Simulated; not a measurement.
# Ca2B: one candidate structure, part 3 of 3

Aim: relax Ca2B from this start, anti-quartz type (P3_221, No. 154), and see where it ends.

DFT PBE, scalar-relativistic, plane waves, PAW.

## 4. Full relaxation (candidate A)

Contents of input.yaml:

```yaml
crystal:
  lattice:
    - [6.3797359497, 0.0, 0.0]
    - [-3.1898679749, 5.5250134019, 0.0]
    - [0.0, 0.0, 6.6189869995]
  atoms:
    - { symbol: Ca, position: [0.3737610513, 0.2965447236, 0.2590805247] }
    - { symbol: Ca, position: [0.7034552764, 0.0772163276, 0.9257471914] }
    - { symbol: Ca, position: [0.9227836724, 0.6262389487, 0.592413858] }
    - { symbol: Ca, position: [0.2965447236, 0.3737610513, 0.7409194753] }
    - { symbol: Ca, position: [0.0772163276, 0.7034552764, 0.0742528086] }
    - { symbol: Ca, position: [0.6262389487, 0.9227836724, 0.407586142] }
    - { symbol: B, position: [0.3517743007, 0.0, 0.6666666667] }
    - { symbol: B, position: [0.0, 0.3517743007, 0.3333333333] }
    - { symbol: B, position: [0.6482256993, 0.6482256993, 0.0] }
basis:
  ecutwfc: 420
kpoints:
  mp_grid: { grid: [6, 6, 6] }
hamiltonian:
  xc: pbe
scf:
  occupations: { method: gaussian, width: 0.1 }
output:
  forces: true
  stress: true
  eigenvalues: true
relax:
  adjacent_minimum: "off"
  f_tol: 0.01
  max_steps: 80
  cell: { stress_tol: 0.05 }
```

Run with:

```bash
$ dft run input.yaml --threads 1 --pin off --max-ram 2560MiB --backend cpu --events-out ev --progress --plain --runs-dir out
```

What it wrote:

```text
Warning: RAYON_NUM_THREADS=1 ignored (pool sized by the plan → 1); use --threads N
[... 9 set-up lines as earlier in the session ...]
Crystal: 9 atoms, lattice volume = 233.307 Å³
Basis set: ecut = 420 eV, 4571 PW (Γ), exchange–correlation on 90×90×90 points (8 copies of the dense FFT grid, shifted against one another)
Bands: 44, of which v1, the nominal top of the filled ones, is band 35 counted from 1 (34 counted from 0)
[... 2 set-up lines as earlier in the session ...]
k-points: 34 of 216 (time reversal used)
[... 8 set-up lines as earlier in the session ...]
SCF iter   1: F=—  HF=-11363.342827 eV  |F-HF|=—  |Δ(HF+E_count)|=         —  Δρ=3.22e-3  dr2=6.82e-2  ethr=1.77e-3  ⟨swp⟩=10.0  Hψ=7144  notcnv=0
preconditioner: auto → Kerker (q_TF=auto, 2.227 Å⁻¹)  [metal: Δε(μ)=0.026 eV  Ē_g=3.559 eV  σ=0.100 eV  W_gap=0.14  n_scr=52 (ndim 8)  ℏωp=11.1 eV  f_vac=0.000  D(μ)=9.77/eV (n_scr^D=82)]
SCF iter   2: F=—  HF=-11363.342763 eV  |F-HF|=—  |Δ(HF+E_count)|=   6.41e-5  Δρ=1.37e-3  dr2=9.18e-3  ethr=9.89e-5  ⟨swp⟩=1.9  Hψ=1881  notcnv=0
SCF iter   3: F=—  HF=-11363.342814 eV  |F-HF|=—  |Δ(HF+E_count)|=   5.09e-5  Δρ=5.23e-4  dr2=1.22e-3  ethr=1.33e-5  ⟨swp⟩=2.0  Hψ=1617  notcnv=0
SCF iter   4: F=—  HF=-11363.342844 eV  |F-HF|=—  |Δ(HF+E_count)|=   3.02e-5  Δρ=1.17e-4  dr2=5.54e-5  ethr=1.77e-6  ⟨swp⟩=2.0  Hψ=1774  notcnv=0
SCF iter   5: F=—  HF=-11363.342746 eV  |F-HF|=—  |Δ(HF+E_count)|=   9.80e-5  Δρ=2.41e-5  dr2=1.97e-6  ethr=8.03e-8  ⟨swp⟩=2.0  Hψ=1804  notcnv=0
SCF iter   6: F=—  HF=-11363.342746 eV  |F-HF|=—  |Δ(HF+E_count)|=   4.53e-7  Δρ=9.01e-6  dr2=2.57e-7  ethr=2.86e-9  ⟨swp⟩=2.4  Hψ=2431  notcnv=0
SCF iter   7: F=-11363.342746 eV  HF=-11363.342746 eV  |F-HF|=4.78e-9  |Δ(HF+E_count)|=   2.81e-8  Δρ=1.99e-6  dr2=1.48e-8  ethr=1.45e-10  ⟨swp⟩=10.1  Hψ=5559  notcnv=0
SCF 1 converged in 7 iterations: F = -11363.342746 eV  dr2 = 1.48e-8
relax step   1: F+E_penalty+E_count = -11363.34274625 eV  Δ(F+E_penalty+E_count) = +0.000e0 eV  max|allowed force component| = 4.208e-2 eV/Å  Δτ_max = 0.0000 Å  P = -0.042 GPa  Ω = 233.307 Å³  (7 SCF iters, dr2 threshold 1.00e-7 eV, accepted)
Crystal: 9 atoms, lattice volume = 231.060 Å³
Basis set: ecut = 420 eV, 4545 PW (Γ), exchange–correlation on 90×90×90 points (8 copies of the dense FFT grid, shifted against one another)
[... 2 set-up lines as earlier in the session ...]
iter 1 solved again at ethr=1.24e-4 eV; its pass at ethr=3.10e-3 eV (dr2=8.54e-2 eV) is discarded
SCF iter   1: F=—  HF=-11363.300553 eV  |F-HF|=—  |Δ(HF+E_count)|=         —  Δρ=5.48e-3  dr2=8.76e-2  ethr=1.24e-4  ⟨swp⟩=1.1  Hψ=8015  notcnv=0
preconditioner: auto → Kerker (q_TF=auto, 2.231 Å⁻¹)  [metal: Δε(μ)=0.017 eV  Ē_g=3.567 eV  σ=0.100 eV  W_gap=0.10  n_scr=52 (ndim 8)  ℏωp=11.2 eV  f_vac=0.000  D(μ)=10.26/eV (n_scr^D=82)]
SCF iter   2: F=—  HF=-11363.291409 eV  |F-HF|=—  |Δ(HF+E_count)|=   9.14e-3  Δρ=3.10e-3  dr2=2.81e-2  ethr=1.24e-4  ⟨swp⟩=1.0  Hψ=1496  notcnv=0
SCF iter   3: F=—  HF=-11363.287747 eV  |F-HF|=—  |Δ(HF+E_count)|=   3.66e-3  Δρ=4.15e-4  dr2=8.07e-4  ethr=4.07e-5  ⟨swp⟩=2.0  Hψ=1778  notcnv=0
SCF iter   4: F=—  HF=-11363.287724 eV  |F-HF|=—  |Δ(HF+E_count)|=   2.30e-5  Δρ=1.46e-4  dr2=9.52e-5  ethr=1.17e-6  ⟨swp⟩=2.0  Hψ=1786  notcnv=0
SCF iter   5: F=—  HF=-11363.287594 eV  |F-HF|=—  |Δ(HF+E_count)|=   1.29e-4  Δρ=3.26e-5  dr2=4.09e-6  ethr=1.38e-7  ⟨swp⟩=2.3  Hψ=2095  notcnv=0
SCF iter   6: F=—  HF=-11363.287594 eV  |F-HF|=—  |Δ(HF+E_count)|=   1.92e-7  Δρ=1.07e-5  dr2=4.42e-7  ethr=5.93e-9  ⟨swp⟩=3.0  Hψ=2588  notcnv=0
SCF iter   7: F=-11363.287594 eV  HF=-11363.287594 eV  |F-HF|=5.86e-9  |Δ(HF+E_count)|=   1.53e-8  Δρ=3.36e-6  dr2=4.06e-8  ethr=1.75e-10  ⟨swp⟩=6.9  Hψ=5660  notcnv=0
SCF 2 converged in 7 iterations: F = -11363.287594 eV  dr2 = 4.06e-8
relax step   2: F+E_penalty+E_count = -11363.28759397 eV  Δ(F+E_penalty+E_count) = +5.515e-2 eV  max|allowed force component| = 1.894e-1 eV/Å  Δτ_max = 0.1085 Å  P = +0.104 GPa  Ω = 231.060 Å³  energy of the carried Pulay correction = +3.872e-4 eV  (7 SCF iters, dr2 threshold 1.21e-7 eV, rejected (line search))
Crystal: 9 atoms, lattice volume = 232.382 Å³
Basis set: ecut = 420 eV, 4593 PW (Γ), exchange–correlation on 90×90×90 points (8 copies of the dense FFT grid, shifted against one another)
iter 1 solved again at ethr=7.11e-5 eV; its pass at ethr=3.10e-3 eV (dr2=4.91e-2 eV) is discarded
SCF iter   1: F=—  HF=-11363.356914 eV  |F-HF|=—  |Δ(HF+E_count)|=         —  Δρ=4.14e-3  dr2=4.91e-2  ethr=7.11e-5  ⟨swp⟩=1.0  Hψ=7132  notcnv=0
preconditioner: auto → Kerker (q_TF=auto, 2.228 Å⁻¹)  [metal: Δε(μ)=0.021 eV  Ē_g=3.546 eV  σ=0.100 eV  W_gap=0.12  n_scr=52 (ndim 8)  ℏωp=11.2 eV  f_vac=0.000  D(μ)=9.89/eV (n_scr^D=82)]
SCF iter   2: F=—  HF=-11363.352099 eV  |F-HF|=—  |Δ(HF+E_count)|=   4.82e-3  Δρ=2.40e-3  dr2=1.83e-2  ethr=7.11e-5  ⟨swp⟩=1.0  Hψ=1496  notcnv=0
SCF iter   3: F=—  HF=-11363.349647 eV  |F-HF|=—  |Δ(HF+E_count)|=   2.45e-3  Δρ=2.90e-4  dr2=2.88e-4  ethr=2.65e-5  ⟨swp⟩=2.0  Hψ=1830  notcnv=0
SCF iter   4: F=—  HF=-11363.349677 eV  |F-HF|=—  |Δ(HF+E_count)|=   3.00e-5  Δρ=7.92e-5  dr2=2.95e-5  ethr=4.18e-7  ⟨swp⟩=2.2  Hψ=2033  notcnv=0
SCF iter   5: F=—  HF=-11363.349734 eV  |F-HF|=—  |Δ(HF+E_count)|=   5.76e-5  Δρ=1.96e-5  dr2=1.61e-6  ethr=4.28e-8  ⟨swp⟩=2.8  Hψ=2472  notcnv=0
SCF iter   6: F=—  HF=-11363.349585 eV  |F-HF|=—  |Δ(HF+E_count)|=   1.49e-4  Δρ=5.55e-6  dr2=1.04e-7  ethr=2.33e-9  ⟨swp⟩=2.1  Hψ=1808  notcnv=0
SCF iter   7: F=—  HF=-11363.349585 eV  |F-HF|=—  |Δ(HF+E_count)|=   1.29e-8  Δρ=1.73e-6  dr2=8.28e-9  ethr=1.51e-10  ⟨swp⟩=2.2  Hψ=2401  notcnv=0
SCF iter   8: F=—  HF=-11363.349585 eV  |F-HF|=—  |Δ(HF+E_count)|=  7.73e-10  Δρ=4.60e-7  dr2=9.78e-10  ethr=1.20e-11  ⟨swp⟩=2.0  Hψ=2360  notcnv=0
SCF iter   9: F=-11363.349585 eV  HF=-11363.349585 eV  |F-HF|=1.46e-11  |Δ(HF+E_count)|=  1.46e-11  Δρ=1.52e-7  dr2=7.31e-11  ethr=1.00e-12  ⟨swp⟩=4.0  Hψ=6015  notcnv=0
SCF 3 converged in 9 iterations: F = -11363.349585 eV  dr2 = 7.31e-11
relax step   3: F+E_penalty+E_count = -11363.34958488 eV  Δ(F+E_penalty+E_count) = -6.839e-3 eV  max|allowed force component| = 2.115e-2 eV/Å  Δτ_max = 0.0287 Å  P = +0.002 GPa  Ω = 232.382 Å³  energy of the carried Pulay correction = +1.590e-4 eV  (9 SCF iters, accepted)
[... 11 lines left out ...]
relax step   4: F+E_penalty+E_count = -11363.35510852 eV  Δ(F+E_penalty+E_count) = -5.524e-3 eV  max|allowed force component| = 1.398e-2 eV/Å  Δτ_max = 0.0237 Å  P = -0.090 GPa  Ω = 231.034 Å³  energy of the carried Pulay correction = +3.916e-4 eV  (6 SCF iters, dr2 threshold 9.54e-8 eV, accepted)
[... 11 lines left out ...]
relax step   5: F+E_penalty+E_count = -11363.36112221 eV  Δ(F+E_penalty+E_count) = -6.014e-3 eV  max|allowed force component| = 1.608e-2 eV/Å  Δτ_max = 0.0480 Å  P = -0.046 GPa  Ω = 227.061 Å³  energy of the carried Pulay correction = +1.085e-3 eV  (6 SCF iters, dr2 threshold 1.84e-7 eV, accepted)
[... 11 lines left out ...]
relax step   6: F+E_penalty+E_count = -11363.36097172 eV  Δ(F+E_penalty+E_count) = +1.505e-4 eV  max|allowed force component| = 2.471e-2 eV/Å  Δτ_max = 0.0086 Å  P = +0.029 GPa  Ω = 226.483 Å³  energy of the carried Pulay correction = +1.187e-3 eV  (6 SCF iters, dr2 threshold 1.62e-8 eV, rejected (line search))
[... 12 lines left out ...]
relax step   7: F+E_penalty+E_count = -11363.36147547 eV  Δ(F+E_penalty+E_count) = -3.533e-4 eV  max|allowed force component| = 2.453e-3 eV/Å  Δτ_max = 0.0043 Å  P = -0.006 GPa  Ω = 226.931 Å³  energy of the carried Pulay correction = +1.108e-3 eV  (8 SCF iters, accepted)
[... 1 set-up line as earlier in the session ...]
iter 1 solved again at ethr=1.98e-6 eV; its pass at ethr=3.10e-3 eV (dr2=1.36e-3 eV) is discarded
SCF iter   1: F=—  HF=-11363.360919 eV  |F-HF|=—  |Δ(HF+E_count)|=         —  Δρ=4.29e-5  dr2=4.70e-7  ethr=1.98e-6  ⟨swp⟩=2.9  Hψ=10797  notcnv=0
eigensolver tolerance schedule: the retry pair's looser diagonalisation over-reported the residual by 2897.26 of it (diagonalisation noise at an unbounded share of the residual, at the tolerance the schedule requests for it); recorded, not acted on — ethr = c·dr2/N_el stays at c = 1.0e-1
preconditioner: auto → Kerker (q_TF=auto, 2.237 Å⁻¹)  [metal: Δε(μ)=0.013 eV  Ē_g=3.582 eV  σ=0.100 eV  W_gap=0.07  n_scr=40 (ndim 8)  ℏωp=11.3 eV  f_vac=0.000  D(μ)=9.21/eV (n_scr^D=70)]
SCF iter   2: F=—  HF=-11363.360775 eV  |F-HF|=—  |Δ(HF+E_count)|=   1.45e-4  Δρ=2.25e-5  dr2=1.19e-7  ethr=6.82e-10  ⟨swp⟩=2.6  Hψ=2440  notcnv=0
SCF iter   3: F=—  HF=-11363.360776 eV  |F-HF|=—  |Δ(HF+E_count)|=   1.34e-6  Δρ=1.51e-6  dr2=1.26e-9  ethr=1.72e-10  ⟨swp⟩=3.0  Hψ=2964  notcnv=0
SCF iter   4: F=—  HF=-11363.360776 eV  |F-HF|=—  |Δ(HF+E_count)|=   4.82e-9  Δρ=3.04e-7  dr2=1.52e-10  ethr=1.82e-12  ⟨swp⟩=3.0  Hψ=2833  notcnv=0
iter 5 did not close the SCF: its close was put off for the readings that it lacked (scf_convergence_deferred on its scf_iter line)
SCF iter   5: F=-11363.360776 eV  HF=-11363.360776 eV  |F-HF|=1.82e-12  |Δ(HF+E_count)|=  1.46e-11  Δρ=4.95e-8  dr2=7.96e-12  ethr=1.00e-12  ⟨swp⟩=1.0  Hψ=1496  notcnv=0
SCF iter   6: F=-11363.360776 eV  HF=-11363.360776 eV  |F-HF|=3.64e-12  |Δ(HF+E_count)|=    0.00e0  Δρ=1.29e-8  dr2=4.93e-13  ethr=1.00e-12  ⟨swp⟩=3.4  Hψ=4850  notcnv=0
SCF 8 converged in 6 iterations: F = -11363.360776 eV  dr2 = 4.93e-13
relax step   8: F+E_penalty+E_count = -11363.36077587 eV  Δ(F+E_penalty+E_count) = +6.996e-4 eV  max|allowed force component| = 2.427e-3 eV/Å  Δτ_max = 0.0000 Å  P = -0.010 GPa  Ω = 226.931 Å³  stress off target by 1.27e-2 GPa  SCF on the basis re-selected at this cell (its energy is not comparable with the rows above)  (6 SCF iters)
basis re-selected at this cell: Δ(F+E_penalty+E_count) = +6.996e-4 eV, ΔP = -0.004 GPa vs the last step (what re-selecting the basis moved, of the pressure what is left beyond the Pulay correction that the steps carried, after the strain that the cell walked since its last selection, with what the two solves' SCF thresholds leave and, on support functions, any second-order correction that the steps lacked; it is no measure of the basis error at this ecutwfc). This SCF's stress stands 1.27e-2 GPa from its target on what of the cell is left free (relax.cell.stress_tol is 5.00e-2 GPa) and its largest allowed force component is 2.43e-3 eV/Å (relax.f_tol is 1.00e-2 eV/Å): within both
SCF converged after 6 iterations
Free energy (F): -11363.360776 eV
Harris-Foulkes:  -11363.360776 eV  (|F-HF|=3.64e-12)
Internal energy: -11363.314737 eV  (E = F + TS)
E sigma→0 (E₀):  -11363.337757 eV
Entropy (-TS):   -0.046038 eV (-5.115 meV/atom)
Fermi energy:    6.261249 eV
--- Per-component energies (eV) ---
  E_band       = -900.342188
  E_kinetic    = 1788.905517
  E_local      = -4733.827424  (includes V_loc(G=0)·N_el)
  E_nonlocal   = 423.724019
  E_hartree    = 1572.502495
  E_xc         = -910.360359
  E_vxc        = -1129.102387  (∫ρ·V_xc dr)
  E_paw        = -5385.435683  (= ΣΔE_a)
  E_vpaw       = -395.046842  (= ΣTr[D̂ρ^β])
  E_aug_tail   = -0.000043  (compensation charges beyond the density's cutoff)
  E_ewald      = -4118.823259
  E_smearing   = -0.046038  (= −TS)
  E_closure    = -0.000000  (closes the sum)
  Σ components = -11363.360776   (vs F -11363.360776, Δ=0.00e0)
--- Forces (eV/Å), atoms counted from 1 ---
  atom   1  Ca    -0.00233615    -0.00080784    -0.00213579
  atom   2  Ca     0.00186769    -0.00161924    -0.00213579
  atom   3  Ca     0.00046846     0.00242708    -0.00213579
  atom   4  Ca     0.00046846    -0.00242708     0.00213579
  atom   5  Ca    -0.00233615     0.00080784     0.00213579
  atom   6  Ca     0.00186769     0.00161924     0.00213579
  atom   7  B     -0.00085238    -0.00000000    -0.00000000
  atom   8  B      0.00042619    -0.00073818     0.00000000
  atom   9  B      0.00042619     0.00073818    -0.00000000
  max |Σ_I F_I| component: 5.03e-17 eV/Å
--- Stress (GPa, compression-positive) ---
       -0.007973       0.000000      -0.000000
        0.000000      -0.007973       0.000000
       -0.000000       0.000000      -0.012659
  P = ⅓ Tr σ = -0.0095 GPa (-0.095 kbar)
--- Band table (eV; the first three rows and the last of 34) ---
  k-point 0: bands = ["-34.7428", "-34.7113", "-34.7113", "-34.6879", "-34.6879", "-34.6762", "-16.0479", "-16.0479", "-16.0026", "-15.8721", "-15.8721", "-15.7775", "-15.7468", "-15.7283", "-15.7283", "-15.7116", "-15.6867", "-15.6717", "-15.6717", "-15.6316", "-15.6316", "-15.5786", "-15.5527", "-15.5527", "-0.1635", "1.2407", "1.2407", "5.0313", "5.0313", "5.1727", "5.4309", "5.4309", "5.4695", "5.6793", "6.1640", "6.3976", "6.3976", "6.6333", "6.6333", "7.9509", "8.0775", "8.0775", "8.6850", "8.6850"]
  k-point 1: bands = ["-34.7398", "-34.7096", "-34.7091", "-34.6943", "-34.6860", "-34.6785", "-16.0655", "-16.0034", "-15.9921", "-15.8756", "-15.8650", "-15.7860", "-15.7594", "-15.7351", "-15.7170", "-15.7062", "-15.6862", "-15.6836", "-15.6619", "-15.6331", "-15.6295", "-15.5890", "-15.5702", "-15.5559", "-0.0798", "1.0993", "1.2799", "4.7133", "5.2050", "5.2797", "5.3066", "5.4401", "5.4866", "5.6729", "6.1128", "6.4290", "6.5796", "6.6762", "6.9042", "7.8424", "7.9234", "8.2378", "8.5395", "8.7778"]
  k-point 2: bands = ["-34.7314", "-34.7084", "-34.7050", "-34.6997", "-34.6884", "-34.6846", "-16.0651", "-15.9636", "-15.9386", "-15.8843", "-15.8538", "-15.8064", "-15.7806", "-15.7430", "-15.7201", "-15.7006", "-15.6982", "-15.6690", "-15.6530", "-15.6346", "-15.6273", "-15.6063", "-15.5938", "-15.5812", "0.1539", "0.8317", "1.2733", "4.5515", "4.8847", "5.3121", "5.4556", "5.5204", "5.5255", "5.7853", "6.0138", "6.4806", "6.7086", "6.9795", "7.2592", "7.6774", "7.8236", "8.3103", "8.4038", "8.6062"]
  k-point 33: bands = ["-34.7190", "-34.7066", "-34.7066", "-34.6967", "-34.6967", "-34.6919", "-15.9848", "-15.9848", "-15.9771", "-15.8724", "-15.8724", "-15.8145", "-15.7459", "-15.7308", "-15.7308", "-15.7026", "-15.6750", "-15.6750", "-15.6375", "-15.6375", "-15.6352", "-15.6300", "-15.6086", "-15.6086", "0.9067", "0.9067", "0.9404", "3.9879", "4.0288", "4.0288", "5.7629", "5.7629", "5.7908", "5.9491", "6.1755", "6.1755", "7.3142", "7.3142", "7.3751", "7.7781", "8.0702", "8.0702", "8.3516", "8.3516"]
--- Relaxed structure (7 steps of the walk, 5 accepted, 1 SCFs on fresh bases) ---
  F+E_penalty+E_count = -11363.36077587 eV   max|allowed force component| = 2.427e-3 eV/Å   (the final SCF, on the basis selected at the relaxed cell)
  cell:  # Å, volume = 226.9312 Å³
    - [6.4345354352038395, 2.9115215958430455e-11, 2.3950536514479537e-33]
    - [-3.2172677176271343, 5.572471148423126, -5.061343905408689e-34]
    - [2.4848722748043552e-33, 8.282907582681185e-34, 6.328913072987482]
  atoms:
    - { symbol: Ca, position: [0.381496996047469, 0.29156007814597384, 0.2563309581265407] }
    - { symbol: Ca, position: [0.7084399218540262, 0.08993691790149524, 0.9229976247932075] }
    - { symbol: Ca, position: [0.9100630820985047, 0.6185030039525309, 0.5896642914598741] }
    - { symbol: Ca, position: [0.29156007814597373, 0.38149699604746895, 0.7436690418734591] }
    - { symbol: Ca, position: [0.08993691790149522, 0.7084399218540262, 0.07700237520679254] }
    - { symbol: Ca, position: [0.6185030039525309, 0.910063082098505, 0.4103357085401259] }
    - { symbol: B, position: [0.33687099090586475, -6.090391608831325e-19, 0.6666666666666665] }
    - { symbol: B, position: [-2.7755575615628914e-17, 0.3368709909058648, 0.33333333333333326] }
    - { symbol: B, position: [0.6631290090941351, 0.6631290090941352, 7.280081260956973e-21] }
```

It took 3 min on 1 thread of Intel Xeon Platinum 8488C (Sapphire Rapids), shared host; peak memory 0.6 GiB.

Relaxation path:

| step | energy from step 1 (eV/cell) | largest force component (eV/Å) | pressure (GPa) | volume (Å³) |
| --- | --- | --- | --- | --- |
| 1 | 0.0000 | 0.0421 | -0.04 | 233.31 |
| 2 | 0.0552 | 0.1894 | 0.10 | 231.06 |
| 3 | -0.0068 | 0.0212 | 0.00 | 232.38 |
| 4 | -0.0124 | 0.0140 | -0.09 | 231.03 |
| 5 | -0.0184 | 0.0161 | -0.05 | 227.06 |
| 6 | -0.0182 | 0.0247 | 0.03 | 226.48 |
| 7 | -0.0187 | 0.0025 | -0.01 | 226.93 |
| 8 | -0.0180 | 0.0024 | -0.01 | 226.93 |

Step 1 is the start. Step 8 repeats the geometry before it on a plane-wave basis chosen anew for that cell, so its energy need not be comparable with the rows above. Steps 2, 6 were tried and not accepted.

|  | before | after | change |
| --- | --- | --- | --- |
| a (Å) | 6.380 | 6.435 | +0.9 % |
| b (Å) | 6.380 | 6.435 | +0.9 % |
| c (Å) | 6.619 | 6.329 | -4.4 % |
| volume (Å³/atom) | 25.92 | 25.21 | -2.7 % |
| shortest distance (Å) | 2.625 | 2.658 | +1.2 % |
| space group (0.01 Å) | P3_221 | P3_221 | same |

Forces and stress were held to the start's 6 operations: a distortion of lower symmetry was not tested.

## 5. A further run, with the input changed

Contents of input.yaml:

```yaml
crystal:
  lattice:
    - [6.4345354352, 0.0, 0.0]
    - [-3.2172677176, 5.5724711484, 0.0]
    - [0.0, 0.0, 6.328913073]
  atoms:
    - { symbol: Ca, position: [0.381496996, 0.2915600781, 0.2563309581] }
    - { symbol: Ca, position: [0.7084399219, 0.0899369179, 0.9229976248] }
    - { symbol: Ca, position: [0.9100630821, 0.618503004, 0.5896642915] }
    - { symbol: Ca, position: [0.2915600781, 0.381496996, 0.7436690419] }
    - { symbol: Ca, position: [0.0899369179, 0.7084399219, 0.0770023752] }
    - { symbol: Ca, position: [0.618503004, 0.9100630821, 0.4103357085] }
    - { symbol: B, position: [0.3368709909, 0.0, 0.6666666667] }
    - { symbol: B, position: [0.0, 0.3368709909, 0.3333333333] }
    - { symbol: B, position: [0.6631290091, 0.6631290091, 0.0] }
basis:
  ecutwfc: 420
kpoints:
  mp_grid: { grid: [6, 6, 6] }
hamiltonian:
  xc: pbe
scf:
  occupations: { method: gaussian, width: 0.1 }
  max_iter: 80
output:
  forces: true
  eigenvalues: true
  stress: true
total_charge: -6
```

Run with:

```bash
$ dft run input.yaml --threads 1 --pin off --max-ram 2560MiB --backend cpu --events-out ev --progress --plain --runs-dir out
```

What it wrote (excerpt; [...] marks lines left out):

```text
Warning: RAYON_NUM_THREADS=1 ignored (pool sized by the plan → 1); use --threads N
[...]
[... 4 set-up lines as earlier in the session ...]
[...]
Crystal: 9 atoms, lattice volume = 226.931 Å³
[...]
  atom   5  Ca     0.00323116    -0.23377864    -0.16839518
  atom   6  Ca    -0.20407382     0.11409105    -0.16839518
  atom   7  B      0.15180395    -0.00000000    -0.00000000
  atom   8  B     -0.07590197     0.13146607    -0.00000000
[...]
--- Stress (GPa, compression-positive) ---
      -20.180208       0.000000      -0.000000
       -0.000000     -20.180208       0.000000
       -0.000000       0.000000     -19.171471
  P = ⅓ Tr σ = -19.8440 GPa (-198.440 kbar)
--- Band table (eV; the first three rows and the last of 34) ---
[...]
```

Run time: 30 s. Hardware: 1 thread of Intel Xeon Platinum 8488C (Sapphire Rapids), shared host; peak memory 0.56 GiB.

## 6. Can this result be trusted?

The run converged and reported no error. It gives a pressure of -20 GPa, far from the sound run.

In the input, total_charge is -6. With this charge the calculation describes a differently charged system.

The way back: delete total_charge (the default then holds).

```tsv
run	ending	energy change	pressure (GPa)	gap (eV)	force (eV/Å)	cycles	time
step 4	converged	-	0.0	0.00	0.00	-	3 min
altered	converged	not comparable	-19.8	0.00	0.29	9	30 s
```

Total energies don't compare across a change of charge; the pressure goes from 0.0 to -19.8 GPa and the largest force goes from 0.00 to 0.29 eV/Å. A charged periodic cell is neutralised by a uniform background, so its energy and pressure also depend on the cell's size.

## 7. What came out

What follows sums up all 3 parts.

Formation energies count from the elements, computed with the same settings in runs not shown here.

Rows marked E are candidates relaxed earlier by the same steps.

```
candidate                                       start  space group at the end  atoms  volume (Å³/atom)  energy above the lowest (meV/atom)  gap on the mesh (eV)  formation energy (eV/atom)
       E2                Hg2Rh type (P4/mmm, No. 123)                  P4/mmm      3             24.09                                 0.0                  0.00                      +0.448
       E1  anti-cadmium chloride type (R-3m, No. 166)                    R-3m      3             29.38                                 4.3                  0.00                      +0.452
        A          anti-quartz type (P3_221, No. 154)                  P3_221      9             25.21                               171.5                  0.00                      +0.619
```

In words: E2 (P4/mmm) is lowest, 4 meV/atom under E1. The ranking holds among these candidates alone. The lowest formation energy here, +0.45 eV/atom, is positive, so the elements lie lower than the structures tried; another structure of the compound can lie lower. Where forces pass 15 eV/Å atoms stand far too close, the PAW spheres overlap strongly and those numbers are rough.
